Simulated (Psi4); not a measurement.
# B3LYP/6-31G(d) (spherical functions) run of C3H7B (SMILES C=CBC)

What is the vertical ionisation energy of C3H7B at B3LYP/6-31G* (spherical functions)? The job is set up through a QCSchema input.

The results are computed with Psi4 1.11.

3 further runs of the same task are left out: 3 set aside as unsound or not needed.

### 1 The system as given

The species is C3H7B (11 atoms), meant as a singlet with charge 0. SMILES: `C=CBC`. The coordinates come from a PBE0-D4/def2-TZVP relaxation. This is one conformer, not always the lowest.

Bond lengths: C1–C2 1.337 Å, C2–B3 1.544 Å, B3–C4 1.560 Å, C1–H5 1.087 Å, C1–H6 1.087 Å, C2–H7 1.091 Å, B3–H8 1.203 Å, C4–H9 1.098 Å, C4–H10 1.090 Å, C4–H11 1.098 Å. Some angles: C1–C2–B3 121.1°, C2–B3–C4 121.9°, C1–C2–H7 117.6°, B3–C2–H7 121.2°, C2–C1–H5 123.0°, C2–C1–H6 120.6°, C2–B3–H8 116.7°, C4–B3–H8 121.5°, B3–C4–H9 109.7°, B3–C4–H10 115.5°.

### 2 Energy and gradient at B3LYP/6-31G(d) (spherical functions)

Contents of c3h7b.json:

```json
{
  "schema_name": "qcschema_input",
  "schema_version": 1,
  "molecule": {
    "schema_name": "qcschema_molecule",
    "schema_version": 2,
    "symbols": ["C", "C", "B", "C", "H", "H", "H", "H", "H", "H", "H"],
    "geometry": [-3.42267196, 0.74984333, 1.83322331, -1.78163379, -0.23564885, 0.18443727, 1.05219951, 0.45277838, 0.2808133, 2.99899536, -0.69711997, -1.61193638, -5.42672651, 0.29933262, 1.82320777, -2.78885781, 2.06490374, 3.27735202, -2.51541444, -1.54730775, -1.22548739, 1.69036002, 1.9229853, 1.89312763, 2.41866047, -0.27268748, -3.55816532, 4.94749197, -0.07691185, -1.36476021, 2.95118529, -2.76807083, -1.49326158],
    "molecular_charge": 0,
    "molecular_multiplicity": 1,
    "fix_symmetry": "c1",
    "fix_com": true,
    "fix_orientation": true
  },
  "driver": "gradient",
  "model": {
    "method": "b3lyp",
    "basis": "6-31G*"
  },
  "keywords": {
    "reference": "rks",
    "puream": true,
    "e_convergence": 1e-09,
    "d_convergence": 1e-08,
    "scf_type": "pk",
    "dft_radial_points": 99,
    "dft_spherical_points": 590
  }
}
```

Run with:

```bash
$ psi4 --qcschema c3h7b.json -n 1 --memory 2200MB
```

stdout:

```text
[...]
  Running in c1 symmetry.
[...]
  Nuclear repulsion =   98.722250636863905
[...]
  Multiplicity = 1
[...]
  Nalpha       = 15
  Nbeta        = 15
[...]
    Number of basis functions: 70
[...]
   @RKS iter   1:  -143.01474166416054   -4.73955e-01   1.11479e-02 DIIS/ADIIS
[...]
   @RKS iter  11:  -143.35750593193296   -3.09797e-12   3.98479e-09 DIIS
[...]
    Orbital Energies [Eh]
    ---------------------
    Doubly Occupied:
       1A    -10.192998     2A    -10.160146     3A    -10.142689
       4A     -6.729020     5A     -0.762662     6A     -0.690380
       7A     -0.576292     8A     -0.487010     9A     -0.432854
      10A     -0.411360    11A     -0.391199    12A     -0.375788
      13A     -0.313492    14A     -0.303769    15A     -0.281760
[...]
  @RKS Final Energy:  -143.35750593193296
   => Energetics <=
    Nuclear Repulsion Energy =             98.7222506368639046
    One-Electron Energy =                -386.2830429621143935
    Two-Electron Energy =                 162.7867284423969920
    DFT Exchange-Correlation Energy =     -18.5834420490794905
    Empirical Dispersion Energy =           0.0000000000000000
    VV10 Nonlocal Energy =                  0.0000000000000000
    Total Energy =                       -143.3575059319329625
[...]
 Multipole Moments:
 ------------------------------------------------------------------------------------
     Multipole            Electronic (a.u.)      Nuclear  (a.u.)        Total (a.u.)
 ------------------------------------------------------------------------------------
 L = 1.  Multiply by 2.5417464519 to convert [e a0] to [Debye]
 Dipole X            :          6.4024943           -6.6941658           -0.2916715
 Dipole Y            :         -0.9121337            0.7885827           -0.1235510
 Dipole Z            :         -3.2604476            3.1904246           -0.0700230
 Magnitude           :                                                    0.3244076
[...]
  -Total Gradient:
     Atom            X                  Y                   Z
    ------   -----------------  -----------------  -----------------
       1        0.005101142178    -0.002657684568    -0.004774820985
       2       -0.004645791697     0.002825824089     0.004695153372
       3        0.000560714709    -0.002646600980    -0.003268452882
       4       -0.001152043795     0.001263437021     0.001782948348
       5        0.002150423135    -0.000215408388    -0.000756154634
       6        0.000558329700    -0.001013073084    -0.001320281974
       7        0.000780968253     0.001310293173     0.001390530885
       8       -0.000222249336     0.000071881604     0.000100321126
       9        0.000003266580    -0.000639535264     0.002360794705
      10       -0.002489890066    -0.000622047106    -0.000101141314
      11       -0.000646332842     0.002323079182    -0.000108122184
[...]
```

It took 19 s on 1 thread of Intel Xeon Platinum 8488C (Sapphire Rapids), shared host; peak memory 1.3 GiB.

### 3 The doublet cation: the energy at UB3LYP/6-31G(d) (spherical functions)

Contents of input.json:

```json
{
  "schema_name": "qcschema_input",
  "schema_version": 1,
  "molecule": {
    "schema_name": "qcschema_molecule",
    "schema_version": 2,
    "symbols": ["C", "C", "B", "C", "H", "H", "H", "H", "H", "H", "H"],
    "geometry": [-3.42267196, 0.74984333, 1.83322331, -1.78163379, -0.23564885, 0.18443727, 1.05219951, 0.45277838, 0.2808133, 2.99899536, -0.69711997, -1.61193638, -5.42672651, 0.29933262, 1.82320777, -2.78885781, 2.06490374, 3.27735202, -2.51541444, -1.54730775, -1.22548739, 1.69036002, 1.9229853, 1.89312763, 2.41866047, -0.27268748, -3.55816532, 4.94749197, -0.07691185, -1.36476021, 2.95118529, -2.76807083, -1.49326158],
    "molecular_charge": 1,
    "molecular_multiplicity": 2,
    "fix_symmetry": "c1",
    "fix_com": true,
    "fix_orientation": true
  },
  "driver": "energy",
  "model": {
    "method": "b3lyp",
    "basis": "6-31G*"
  },
  "keywords": {
    "reference": "uks",
    "puream": true,
    "e_convergence": 1e-09,
    "d_convergence": 1e-08,
    "scf_type": "pk",
    "dft_radial_points": 99,
    "dft_spherical_points": 590,
    "maxiter": 100,
    "scf_properties": ["LOWDIN_CHARGES", "QUADRUPOLE", "DIPOLE"]
  }
}
```

Run with:

```bash
$ psi4 --qcschema input.json -n 1 --memory 2200MB
```

stdout:

```text
[...]
  Running in c1 symmetry.
[...]
  Nuclear repulsion =   98.722250636863905
[...]
  Multiplicity = 2
[...]
  Nalpha       = 15
  Nbeta        = 14
[...]
    Number of basis functions: 70
[...]
   @UKS iter   1:  -142.77531310162541   -2.34527e-01   8.73772e-03 ADIIS/DIIS
[...]
   @UKS iter  20:  -142.97872372348934   -1.10845e-12   3.81358e-09 DIIS
[...]
   @S^2 Observed:                7.554246669E-01
[...]
    Orbital Energies [Eh]
    ---------------------
    Alpha Occupied:
       1A    -10.490639     2A    -10.465564     3A    -10.341858
       4A     -6.971056     5A     -1.065434     6A     -0.896263
       7A     -0.841147     8A     -0.752374     9A     -0.700058
      10A     -0.646111    11A     -0.601183    12A     -0.595593
      13A     -0.574458    14A     -0.548067    15A     -0.529125
    Alpha Virtual:
      16A     -0.316702    17A     -0.186201    18A     -0.098655
      19A     -0.081373    20A     -0.043086    21A     -0.032900
      22A     -0.021094    23A      0.005783    24A      0.044365
      25A      0.061516    26A      0.098529    27A      0.136930
[...]
  @UKS Final Energy:  -142.97872372348934
   => Energetics <=
    Nuclear Repulsion Energy =             98.7222506368639046
    One-Electron Energy =                -378.8636363190687462
    Two-Electron Energy =                 155.4948726735681248
    DFT Exchange-Correlation Energy =     -18.3322107148526463
    Empirical Dispersion Energy =           0.0000000000000000
    VV10 Nonlocal Energy =                  0.0000000000000000
    Total Energy =                       -142.9787237234893382
[...]
 Multipole Moments:
 ------------------------------------------------------------------------------------
     Multipole            Electronic (a.u.)      Nuclear  (a.u.)        Total (a.u.)
 ------------------------------------------------------------------------------------
 L = 1.  Multiply by 2.5417464519 to convert [e a0] to [Debye]
 Dipole X            :          5.2746575           -6.6941658           -1.4195083
 Dipole Y            :         -0.7110044            0.7885827            0.0775783
 Dipole Z            :         -2.7354697            3.1904246            0.4549549
 Magnitude           :                                                    1.4926507
 L = 2.  Multiply by 1.3450342976 to convert [e a0^2] to [Debye ang]
 Quadrupole XX       :       -241.3602395          234.2816771           -7.0785624
 Quadrupole XY       :         31.1880137          -32.4912687           -1.3032550
[...]
```

The result, in JSON:

```text
{
 "driver": "energy",
 "model": {
  "method": "b3lyp",
  "basis": "6-31G*"
 },
 "success": true,
 "return_result": -142.97872372348934,
 "properties": {
  "calcinfo_nbasis": 70,
  "calcinfo_nmo": 70,
  "calcinfo_nalpha": 15,
  "calcinfo_nbeta": 14,
  "calcinfo_natom": 11,
  "nuclear_repulsion_energy": 98.7222506368639,
  "return_energy": -142.97872372348934,
  "scf_one_electron_energy": -378.86363631906875,
  "scf_two_electron_energy": 155.49487267356812,
  "scf_xc_energy": -18.332210714852646,
  "scf_dipole_moment": [-1.4195083369941601, 0.07757832973066126, 0.45495488139622964],
  "scf_total_energy": -142.97872372348934,
  "scf_iterations": 20
 }
}
```

Run time: 38 s. Hardware: 1 thread of Intel Xeon Platinum 8488C (Sapphire Rapids), shared host; peak memory 1.3 GiB.

### 4 What came out

At B3LYP/6-31G* (spherical functions):

| quantity | value |
| --- | --- |
| singlet C3H7B: total energy | -143.35751 Eh |
| singlet C3H7B: dipole moment | 0.82 D |
| singlet C3H7B: HOMO energy | -7.67 eV |
| singlet C3H7B: LUMO energy | -1.41 eV |
| singlet C3H7B: HOMO–LUMO gap | 6.25 eV |
| singlet C3H7B: largest force on an atom | 0.384 eV/Å |
| doublet cation: total energy | -142.97872 Eh |
| doublet cation: HOMO energy (highest over α and β) | -14.07 eV |
| doublet cation: LUMO energy (lowest over α and β) | -12.82 eV |
| doublet cation: ⟨S²⟩ | 0.755 |
| vertical ionisation energy (to the doublet cation) | 10.307 eV |

**Reading.** The vertical ionisation energy comes to 10.31 eV (238 kcal/mol). The largest force (singlet C3H7B) is 0.38 eV/Å: the shape isn't a stationary point for this species at this level. The negative HOMO energy of the first species, 7.67 eV, lies 2.64 eV below that difference.
